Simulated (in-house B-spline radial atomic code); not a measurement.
# Re⁴²⁺: excited configurations in jj coupling

How much energy does it take to promote electrons of Re⁴²⁺ to other shells? Each configuration is solved by itself and compared with the reference.

Method: Dirac-Hartree-Fock, average of configuration, Fermi nucleus, basis-set limit. Code: in-house B-spline radial atomic code version 1.

## 1. What is computed

- element: rhenium (Z = 75)
- charge: +42
- electrons: 33
- configuration: 1s2 2s2 2p6 3s2 3p6 3d10 4s2 4p-2 4p+1
- Hamiltonian: Dirac-Coulomb
- nucleus: Fermi, rms radius 5.370 fm

In configurations, a minus sign after the shell means j = l − 1/2 and a plus sign j = l + 1/2; the count of electrons follows.

The run's settings:

```ini
Z = 75
electrons = 33.0
configuration = 1s2 2s2 2p6 3s2 3p6 3d10 4s2 4p-2 4p+1
hamiltonian = dirac
method = hf
spin_polarised = False
nucleus = fermi
rms_radius = 5.3698
mass_number = 187
atomic_mass = 186.955752217
speed_of_light = 137.035999084
```

The reference is known from an earlier run: -15561.580466 hartree in all. Up to eight levels, counted from the top:

| orbital | occupation | energy (eV) | <r> (bohr) |
| --- | --- | --- | --- |
| 3s1/2 | 2 | -4894.11 | 0.1935 |
| 3p1/2 | 2 | -4647.58 | 0.1835 |
| 3p3/2 | 4 | -4313.62 | 0.1975 |
| 3d3/2 | 4 | -3912.41 | 0.1724 |
| 3d5/2 | 6 | -3839.93 | 0.1767 |
| 4s1/2 | 2 | -2290.04 | 0.3912 |
| 4p1/2 | 2 | -2185.05 | 0.3880 |
| 4p3/2 | 1 | -2082.70 | 0.4075 |

## 2. 1s2 2s2 2p6 3s2 3p6 3d10 4s1 4p+4

Settings: those of step 1 with these lines changed.

```diff
@@ -2,3 +2,3 @@
 electrons = 33.0
-configuration = 1s2 2s2 2p6 3s2 3p6 3d10 4s2 4p-2 4p+1
+configuration = 1s2 2s2 2p6 3s2 3p6 3d10 4s1 4p+4
 hamiltonian = dirac
```

From the run's result record (rounded, not every field):

```text
status: converged
scf [iteration, energy, orbital gradient]:
  - [1, -15427.2486494, 8.34]
  - [2, -15543.1600125, 1.41]
  - [3, -15545.5704792, 0.6]
  - [4, -15546.0076558, 0.256]
  - [5, -15546.1012521, 0.0362]
  - [6, -15546.1035499, 0.000265]
  - [7, -15546.1035501, 1.01e-05]
  - [8, -15546.1035501, 1.31e-07]
energy [hartree]: {"total": -15546.1035501, "kinetic": 17687.3585155, "nuclear": -36209.1256709, "coulomb": 3224.92641554, "exact_exchange": -249.262810204}
breit [hartree]: {"gaunt": 19.4697, "retardation": -2.028308, "frequency_dependence": -0.3661941}
qed [hartree]: {"self_energy": 14.71907, "uehling": -2.803545, "wichmann_kroll": 0.1135836}
recoil [hartree]: 0.02940418
total_with_corrections [hartree]: -15516.9698377
orbitals [hartree, bohr; first row names the columns]:
  - ["name", "occ", "eps", "<r>"]
  - ["1s1/2", 2.0, -2725.2979, 0.018036]
  - ["2s1/2", 2.0, -538.08662, 0.075439]
  - ["2p1/2", 2.0, -517.17368, 0.062463]
  - ["2p3/2", 4.0, -464.17193, 0.070435]
  - ["3s1/2", 2.0, -180.08233, 0.19358]
  - ["3p1/2", 2.0, -170.8713, 0.18382]
  - ["3p3/2", 4.0, -158.92615, 0.19709]
  - ["3d3/2", 4.0, -144.01941, 0.17234]
  - ["3d5/2", 6.0, -141.44388, 0.17658]
  - ["4s1/2", 1.0, -84.557056, 0.39078]
  - ["4p3/2", 4.0, -76.431495, 0.40775]
sum_r [bohr^k]: {"-1": 482.8204, "1": 5.907386, "2": 1.671774}
energy_minus_base [hartree]: 15.4769155
energy_minus_base_with_corrections [hartree]: 15.3471307
```

Run time: 0.62 s. Hardware: 1 thread, shared host.

energy_minus_base is the energy less that of the reference run.

## 3. Configuration 1s2 2s2 2p6 3s2 3p-1 3p+4 3d10 4s2 4p-1 4p+2 7g+1

Settings: those of step 2 with these lines changed.

```diff
@@ -2,3 +2,3 @@
 electrons = 33.0
-configuration = 1s2 2s2 2p6 3s2 3p6 3d10 4s1 4p+4
+configuration = 1s2 2s2 2p6 3s2 3p-1 3p+4 3d10 4s2 4p-1 4p+2 7g+1
 hamiltonian = dirac
```

Result record:

```text
status: converged
scf [iteration, energy, orbital gradient]:
  - [1, -15284.0376809, 66.9]
  - [2, -15345.7374767, 94.8]
  - [3, -15319.9136181, 8.31]
  - [4, -15399.7804547, 3.73]
  - [5, -15404.9195738, 1.53]
  - [6, -15406.1615576, 0.874]
  - [7, -15406.5076973, 0.328]
  - [8, -15406.5147395, 0.109]
  - [9, -15406.5154122, 0.00975]
  - [10, -15406.515418, 0.00272]
  - [11, -15406.5154185, 0.00045]
  - [12, -15406.5154185, 1.09e-05]
  - [13, -15406.5154185, 9.71e-06]
  - [14, -15406.5154185, 1.47e-06]
  - [15, -15406.5154185, 5e-07]
energy [hartree]: {"total": -15406.5154185, "kinetic": 17533.8894071, "nuclear": -35806.1672767, "coulomb": 3103.92778787, "exact_exchange": -238.165336718}
breit [hartree]: {"gaunt": 19.11789, "retardation": -1.980004, "frequency_dependence": -0.3580067}
qed [hartree]: {"self_energy": 14.767, "uehling": -2.814887, "wichmann_kroll": 0.1140033}
recoil [hartree]: 0.0294465
total_with_corrections [hartree]: -15377.6399681
orbitals [hartree, bohr; first row names the columns]:
  - ["name", "occ", "eps", "<r>"]
  - ["1s1/2", 2.0, -2730.7242, 0.018033]
  - ["2s1/2", 2.0, -542.57752, 0.075363]
  - ["2p1/2", 2.0, -521.6418, 0.062474]
  - ["2p3/2", 4.0, -468.67437, 0.070373]
  - ["3s1/2", 2.0, -182.99126, 0.19267]
  - ["3p1/2", 1.0, -164.00486, 0.17064]
  - ["3p3/2", 4.0, -161.93672, 0.1964]
  - ["3d3/2", 4.0, -147.14879, 0.17118]
  - ["3d5/2", 6.0, -144.80881, 0.1754]
  - ["4s1/2", 2.0, -86.064935, 0.38757]
  - ["4p1/2", 1.0, -92.952423, 0.39537]
  - ["4p3/2", 2.0, -78.358984, 0.40303]
  - ["7g9/2", 1.0, -19.185885, 1.4444]
sum_r [bohr^k]: {"-1": 477.4477, "1": 7.092868, "2": 3.936859}
energy_minus_base [hartree]: 155.065047
energy_minus_base_with_corrections [hartree]: 154.677
```

Run time: 1.6 s. Hardware: 1 thread, shared host.

## 4. 1s2 2s2 2p6 3s2 3p6 3d10 4s1 4p-2 4p+1 4f+1

Settings: those of step 3 with these lines changed.

```diff
@@ -2,3 +2,3 @@
 electrons = 33.0
-configuration = 1s2 2s2 2p6 3s2 3p-1 3p+4 3d10 4s2 4p-1 4p+2 7g+1
+configuration = 1s2 2s2 2p6 3s2 3p6 3d10 4s1 4p-2 4p+1 4f+1
 hamiltonian = dirac
```

Result record:

```text
status: converged
scf [iteration, energy, orbital gradient]:
  - [1, -15420.76978, 8.37]
  - [2, -15536.8083937, 1.45]
  - [3, -15539.6148042, 0.609]
  - [4, -15540.1092238, 0.257]
  - [5, -15540.2107677, 0.0389]
  - [6, -15540.2137011, 0.000213]
  - [7, -15540.2137012, 1.37e-05]
  - [8, -15540.2137012, 1.78e-07]
energy [hartree]: {"total": -15540.2137012, "kinetic": 17697.5297696, "nuclear": -36223.9155581, "coulomb": 3233.19035108, "exact_exchange": -247.01826376}
breit [hartree]: {"gaunt": 19.47033, "retardation": -2.016317, "frequency_dependence": -0.3488148}
qed [hartree]: {"self_energy": 14.70464, "uehling": -2.805875, "wichmann_kroll": 0.1136868}
recoil [hartree]: 0.02922604
total_with_corrections [hartree]: -15511.0668261
orbitals [hartree, bohr; first row names the columns]:
  - ["name", "occ", "eps", "<r>"]
  - ["1s1/2", 2.0, -2725.1527, 0.018036]
  - ["2s1/2", 2.0, -537.83061, 0.075428]
  - ["2p1/2", 2.0, -517.12153, 0.062426]
  - ["2p3/2", 4.0, -463.84944, 0.070439]
  - ["3s1/2", 2.0, -179.6489, 0.19368]
  - ["3p1/2", 2.0, -170.64738, 0.18349]
  - ["3p3/2", 4.0, -158.40468, 0.19752]
  - ["3d3/2", 4.0, -143.65219, 0.17234]
  - ["3d5/2", 6.0, -141.04815, 0.17668]
  - ["4s1/2", 1.0, -84.162125, 0.39118]
  - ["4p1/2", 2.0, -80.028923, 0.38833]
  - ["4p3/2", 1.0, -76.31051, 0.40807]
  - ["4f7/2", 1.0, -62.794706, 0.36867]
sum_r [bohr^k]: {"-1": 483.0176, "1": 5.831997, "2": 1.604283}
energy_minus_base [hartree]: 21.3667643
energy_minus_base_with_corrections [hartree]: 21.2501423
```

Run time: 0.86 s. Hardware: 1 thread, shared host.

## 5. Configuration 1s2 2s2 2p6 3s2 3p6 3d10 4s1 4p+3 7d+1

Settings: those of step 4 with these lines changed.

```diff
@@ -2,3 +2,3 @@
 electrons = 33.0
-configuration = 1s2 2s2 2p6 3s2 3p6 3d10 4s1 4p-2 4p+1 4f+1
+configuration = 1s2 2s2 2p6 3s2 3p6 3d10 4s1 4p+3 7d+1
 hamiltonian = dirac
```

Result record:

```text
status: converged
scf [iteration, energy, orbital gradient]:
  - [1, -15370.4081132, 8.38]
  - [2, -15487.3209996, 1.42]
  - [3, -15489.8623367, 0.603]
  - [4, -15490.3205058, 0.256]
  - [5, -15490.4172974, 0.0372]
  - [6, -15490.4198296, 0.000312]
  - [7, -15490.4198298, 5.68e-06]
  - [8, -15490.4198298, 9.57e-08]
energy [hartree]: {"total": -15490.4198298, "kinetic": 17629.6725417, "nuclear": -36038.8703458, "coulomb": 3164.62777937, "exact_exchange": -245.849805047}
breit [hartree]: {"gaunt": 19.39192, "retardation": -2.014265, "frequency_dependence": -0.3615319}
qed [hartree]: {"self_energy": 14.71333, "uehling": -2.803925, "wichmann_kroll": 0.1135959}
recoil [hartree]: 0.02933719
total_with_corrections [hartree]: -15461.3513621
orbitals [hartree, bohr; first row names the columns]:
  - ["name", "occ", "eps", "<r>"]
  - ["1s1/2", 2.0, -2727.5206, 0.018035]
  - ["2s1/2", 2.0, -540.08184, 0.075425]
  - ["2p1/2", 2.0, -519.2221, 0.062449]
  - ["2p3/2", 4.0, -466.16538, 0.070426]
  - ["3s1/2", 2.0, -181.80537, 0.19343]
  - ["3p1/2", 2.0, -172.62985, 0.18364]
  - ["3p3/2", 4.0, -160.61464, 0.19715]
  - ["3d3/2", 4.0, -145.79908, 0.17212]
  - ["3d5/2", 6.0, -143.20755, 0.17634]
  - ["4s1/2", 1.0, -85.698791, 0.38926]
  - ["4p3/2", 3.0, -77.710275, 0.40553]
  - ["7d5/2", 1.0, -20.731051, 1.4889]
sum_r [bohr^k]: {"-1": 480.5503, "1": 6.977482, "2": 3.96532}
energy_minus_base [hartree]: 71.1606358
energy_minus_base_with_corrections [hartree]: 70.9656063
```

It took 0.81 s on 1 thread, shared host.

## 6. Run with 1s2 2s2 2p6 3s2 3p-2 3p+3 3d10 4s2 4p-1 4p+3

Settings: those of step 5 with these lines changed.

```diff
@@ -2,3 +2,3 @@
 electrons = 33.0
-configuration = 1s2 2s2 2p6 3s2 3p6 3d10 4s1 4p+3 7d+1
+configuration = 1s2 2s2 2p6 3s2 3p-2 3p+3 3d10 4s2 4p-1 4p+3
 hamiltonian = dirac
```

Result record:

```text
status: converged
scf [iteration, energy, orbital gradient]:
  - [1, -15355.7786253, 80.4]
  - [2, -15307.662426, 124.0]
  - [3, -15221.5503353, 10.4]
  - [4, -15452.1743512, 6.14]
  - [5, -15470.6667891, 2.48]
  - [6, -15475.2576555, 1.0]
  - [7, -15476.4279123, 0.468]
  - [8, -15476.4729841, 0.12]
  - [9, -15476.4742593, 0.0072]
  - [10, -15476.4742888, 0.0029]
  - [11, -15476.4742909, 0.000586]
  - [12, -15476.474291, 5.03e-05]
  - [13, -15476.474291, 1.93e-06]
  - [14, -15476.474291, 1.01e-06]
  - [15, -15476.474291, 8.45e-08]
energy [hartree]: {"total": -15476.474291, "kinetic": 17635.6165145, "nuclear": -36040.6602495, "coulomb": 3170.45391089, "exact_exchange": -241.884466844}
breit [hartree]: {"gaunt": 19.32354, "retardation": -1.995377, "frequency_dependence": -0.3437328}
qed [hartree]: {"self_energy": 14.7621, "uehling": -2.817727, "wichmann_kroll": 0.1141402}
recoil [hartree]: 0.02937548
total_with_corrections [hartree]: -15447.4019722
orbitals [hartree, bohr; first row names the columns]:
  - ["name", "occ", "eps", "<r>"]
  - ["1s1/2", 2.0, -2727.8244, 0.018035]
  - ["2s1/2", 2.0, -540.2268, 0.075395]
  - ["2p1/2", 2.0, -519.49376, 0.062417]
  - ["2p3/2", 4.0, -466.19419, 0.070485]
  - ["3s1/2", 2.0, -181.13616, 0.19289]
  - ["3p1/2", 2.0, -172.30719, 0.18315]
  - ["3p3/2", 3.0, -150.46365, 0.18348]
  - ["3d3/2", 4.0, -145.49976, 0.17158]
  - ["3d5/2", 6.0, -142.71245, 0.17574]
  - ["4s1/2", 2.0, -84.917904, 0.38923]
  - ["4p1/2", 1.0, -81.083838, 0.38531]
  - ["4p3/2", 3.0, -86.855716, 0.41822]
sum_r [bohr^k]: {"-1": 480.5743, "1": 6.055377, "2": 1.763934}
energy_minus_base [hartree]: 85.1061746
energy_minus_base_with_corrections [hartree]: 84.9149962
```

Wall time 1.3 s (1 thread, shared host).

Radial density 4πr²n(r) and radial functions P(r) = rR(r):

| r (bohr) | 4πr²n | 3p3/2 | 4p3/2 |
| --- | --- | --- | --- |
| 0.00139 | 13.69 | 0.0128 | 0.0022 |
| 0.00200 | 22.99 | 0.0251 | 0.0044 |
| 0.00289 | 37.26 | 0.0494 | 0.0087 |
| 0.00416 | 56.68 | 0.0948 | 0.0166 |
| 0.00601 | 79.61 | 0.1792 | 0.0314 |
| 0.00866 | 99.34 | 0.3268 | 0.0570 |
| 0.0125 | 106.8 | 0.5704 | 0.0990 |
| 0.0180 | 99.18 | 0.9260 | 0.1589 |
| 0.0260 | 93.69 | 1.3567 | 0.2269 |
| 0.0375 | 113.1 | 1.6682 | 0.2614 |
| 0.0541 | 134.9 | 1.4717 | 0.1834 |
| 0.0781 | 114.6 | 0.3621 | -0.0714 |
| 0.113 | 102.2 | -1.4611 | -0.3687 |
| 0.162 | 114.1 | -2.6441 | -0.2159 |
| 0.234 | 61.65 | -1.9763 | 0.7937 |
| 0.338 | 28.43 | -0.2952 | 1.8714 |
| 0.488 | 14.96 | 0.3960 | 1.5639 |
| 0.703 | 1.325 | 0.1685 | 0.4882 |
| 1.01 | 0.009497 | 0.0160 | 0.0441 |
| 1.46 | 1.784e-06 | 0.0002 | 0.0006 |

Clear maxima of the radial density (full grid of the record): 0.013, 0.054, 0.16 bohr.

X-ray form factor of the spherical density:

| sinθ/λ (1/Å) | f (electrons) |
| --- | --- |
| 0 | 33.000 |
| 0.1 | 32.870 |
| 0.2 | 32.488 |
| 0.3 | 31.869 |
| 0.4 | 31.042 |
| 0.6 | 28.901 |
| 0.8 | 26.381 |
| 1 | 23.780 |
| 1.4 | 19.118 |
| 1.8 | 15.539 |
| 2.5 | 11.048 |
| 4 | 5.892 |
| 6 | 3.953 |

## 7. Configuration 1s2 2s2 2p6 3s2 3p6 3d10 4s2 4p+3

Settings: those of step 6 with these lines changed.

```diff
@@ -2,3 +2,3 @@
 electrons = 33.0
-configuration = 1s2 2s2 2p6 3s2 3p-2 3p+3 3d10 4s2 4p-1 4p+3
+configuration = 1s2 2s2 2p6 3s2 3p6 3d10 4s2 4p+3
 hamiltonian = dirac
```

Result record:

```text
status: converged
scf [iteration, energy, orbital gradient]:
  - [1, -15435.1665365, 8.34]
  - [2, -15550.9857726, 1.39]
  - [3, -15553.3959466, 0.59]
  - [4, -15553.8331388, 0.252]
  - [5, -15553.9266327, 0.0357]
  - [6, -15553.9289457, 0.000285]
  - [7, -15553.9289458, 1.2e-05]
  - [8, -15553.9289458, 1.88e-07]
energy [hartree]: {"total": -15553.9289458, "kinetic": 17705.7016766, "nuclear": -36237.2224576, "coulomb": 3227.36516613, "exact_exchange": -249.773330955}
breit [hartree]: {"gaunt": 19.46209, "retardation": -2.0218, "frequency_dependence": -0.3603079}
qed [hartree]: {"self_energy": 14.77601, "uehling": -2.815441, "wichmann_kroll": 0.1140477}
recoil [hartree]: 0.02948708
total_with_corrections [hartree]: -15524.7448643
orbitals [hartree, bohr; first row names the columns]:
  - ["name", "occ", "eps", "<r>"]
  - ["1s1/2", 2.0, -2725.2298, 0.018036]
  - ["2s1/2", 2.0, -538.05993, 0.075427]
  - ["2p1/2", 2.0, -517.1234, 0.062461]
  - ["2p3/2", 4.0, -464.0857, 0.070441]
  - ["3s1/2", 2.0, -180.07047, 0.19337]
  - ["3p1/2", 2.0, -170.81134, 0.18382]
  - ["3p3/2", 4.0, -158.82063, 0.19738]
  - ["3d3/2", 4.0, -143.94443, 0.17235]
  - ["3d5/2", 6.0, -141.35667, 0.17659]
  - ["4s1/2", 2.0, -84.257207, 0.39117]
  - ["4p3/2", 3.0, -76.563222, 0.40736]
sum_r [bohr^k]: {"-1": 483.1951, "1": 5.890882, "2": 1.655826}
energy_minus_base [hartree]: 7.65151972
energy_minus_base_with_corrections [hartree]: 7.57210412
```

It took 0.63 s on 1 thread, shared host.

## 8. 1s2 2s2 2p6 3s2 3p6 3d10 4s2 4p-1 4p+2

Settings: those of step 7 with these lines changed.

```diff
@@ -2,3 +2,3 @@
 electrons = 33.0
-configuration = 1s2 2s2 2p6 3s2 3p6 3d10 4s2 4p+3
+configuration = 1s2 2s2 2p6 3s2 3p6 3d10 4s2 4p-1 4p+2
 hamiltonian = dirac
```

Result record:

```text
status: converged
scf [iteration, energy, orbital gradient]:
  - [1, -15439.2768501, 8.34]
  - [2, -15554.7005065, 1.4]
  - [3, -15557.2740745, 0.596]
  - [4, -15557.7349779, 0.253]
  - [5, -15557.8316671, 0.0376]
  - [6, -15557.8342566, 0.000251]
  - [7, -15557.8342567, 1.29e-05]
  - [8, -15557.8342567, 1.78e-07]
energy [hartree]: {"total": -15557.8342567, "kinetic": 17718.9674927, "nuclear": -36257.9259752, "coulomb": 3229.5646291, "exact_exchange": -248.440403385}
breit [hartree]: {"gaunt": 19.49865, "retardation": -2.021505, "frequency_dependence": -0.3541022}
qed [hartree]: {"self_energy": 14.77271, "uehling": -2.816554, "wichmann_kroll": 0.1140987}
recoil [hartree]: 0.02944036
total_with_corrections [hartree]: -15528.6115242
orbitals [hartree, bohr; first row names the columns]:
  - ["name", "occ", "eps", "<r>"]
  - ["1s1/2", 2.0, -2725.0105, 0.018036]
  - ["2s1/2", 2.0, -537.92585, 0.07543]
  - ["2p1/2", 2.0, -517.05714, 0.062452]
  - ["2p3/2", 4.0, -463.91805, 0.070449]
  - ["3s1/2", 2.0, -179.96218, 0.19342]
  - ["3p1/2", 2.0, -170.80251, 0.18377]
  - ["3p3/2", 4.0, -158.67091, 0.19746]
  - ["3d3/2", 4.0, -143.86055, 0.17238]
  - ["3d5/2", 6.0, -141.23502, 0.17662]
  - ["4s1/2", 2.0, -84.207048, 0.39118]
  - ["4p1/2", 1.0, -80.471087, 0.38752]
  - ["4p3/2", 2.0, -76.550156, 0.40745]
sum_r [bohr^k]: {"-1": 483.4712, "1": 5.871906, "2": 1.638787}
energy_minus_base [hartree]: 3.74620881
energy_minus_base_with_corrections [hartree]: 3.70544424
```

Run time: 0.69 s. Hardware: 1 thread, shared host.

## 9. Energies above the reference

| net move | configuration | energy above the reference (eV) | with Breit, QED, recoil (eV) | largest <r> (bohr) |
| --- | --- | --- | --- | --- |
| 4p1/2 → 4p3/2 | 1s2 2s2 2p6 3s2 3p6 3d10 4s2 4p-1 4p+2 | 101.94 | 100.83 | 0.407 |
| 2×4p1/2 → 2×4p3/2 | 1s2 2s2 2p6 3s2 3p6 3d10 4s2 4p+3 | 208.21 | 206.05 | 0.407 |
| 2×4p1/2, 4s → 3×4p3/2 | 1s2 2s2 2p6 3s2 3p6 3d10 4s1 4p+4 | 421.15 | 417.62 | 0.408 |
| 4s → 4f7/2 | 1s2 2s2 2p6 3s2 3p6 3d10 4s1 4p-2 4p+1 4f+1 | 581.42 | 578.25 | 0.408 |
| 2×4p1/2, 4s → 2×4p3/2, 7d5/2 | 1s2 2s2 2p6 3s2 3p6 3d10 4s1 4p+3 7d+1 | 1936.38 | 1931.07 | 1.49 |
| 3p3/2, 4p1/2 → 2×4p3/2 | 1s2 2s2 2p6 3s2 3p-2 3p+3 3d10 4s2 4p-1 4p+3 | 2315.86 | 2310.65 | 0.418 |
| 3p1/2, 4p1/2 → 4p3/2, 7g9/2 | 1s2 2s2 2p6 3s2 3p-1 3p+4 3d10 4s2 4p-1 4p+2 7g+1 | 4219.53 | 4208.98 | 1.44 |

What this shows: The energies run from 101.94 eV (4p1/2 → 4p3/2) to 4219.53 eV (3p1/2, 4p1/2 → 4p3/2, 7g9/2). Koopmans' estimate of the ionisation threshold is 2082.70 eV; 2 configurations exceed it by over 2 % and could autoionise. Two partly filled shells share a symmetry and can mix in the average, which may lower the energy, for: 3p3/2, 4p1/2 → 2×4p3/2; 3p1/2, 4p1/2 → 4p3/2, 7g9/2. These are averages over configurations, without correlation, not spectroscopic levels.
